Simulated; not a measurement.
# CuNi: the cost of one run

Method: DFT PBE, scalar-relativistic, plane waves, PAW.

## 1. Starting point

It takes space group F-43m (No. 216, cubic). Conventional cell: a = 4.570 Å, b = 4.570 Å, c = 4.570 Å, α = 90.00°, β = 90.00°, γ = 90.00°. Around Cu (site symmetry -43m) lie 4 Ni at 1.98 Å. Ni (site symmetry -43m) is surrounded by 4 Cu at 1.98 Å.

As a file:

```
CELL_PARAMETERS angstrom
0.00000 2.28493 2.28493
2.28493 0.00000 2.28493
2.28493 2.28493 0.00000
ATOMIC_POSITIONS crystal
Cu 0.00000 0.00000 0.00000
Ni 0.75000 0.75000 0.75000
```

Recipe of the guess: species swapped into a database cell of ZnO (F-43m, No. 216), with Cu on the Zn sites and Ni on the O sites. Its size is a rough estimate.

## 2. Probe: one point on a coarse mesh

File input.yaml:

```yaml
crystal:
  lattice:
    - [0.0, 2.28492624, 2.28492624]
    - [2.28492624, 0.0, 2.28492624]
    - [2.28492624, 2.28492624, 0.0]
  atoms:
    - { symbol: Cu, position: [0.0, 0.0, 0.0] }
    - { symbol: Ni, position: [0.75, 0.75, 0.75], spin: 2.0 }
basis:
  ecutwfc: 420
kpoints:
  mp_grid: { grid: [6, 6, 6] }
hamiltonian:
  xc: pbe
scf:
  occupations: { method: gaussian, width: 0.1 }
  lower_state_search: "off"
output:
  forces: true
  stress: true
  eigenvalues: true
  populations: true
magnetization:
  spin_polarized: true
```

Launch:

```bash
> dft run input.yaml --threads 1 --pin off --max-ram 2560MiB --backend cpu --events-out ev --progress --plain --runs-dir out
```

What time and memory should one allow on 1 thread of AMD EPYC (Zen 3), shared host?

About 8.8 s, with a peak of 0.33 GiB.
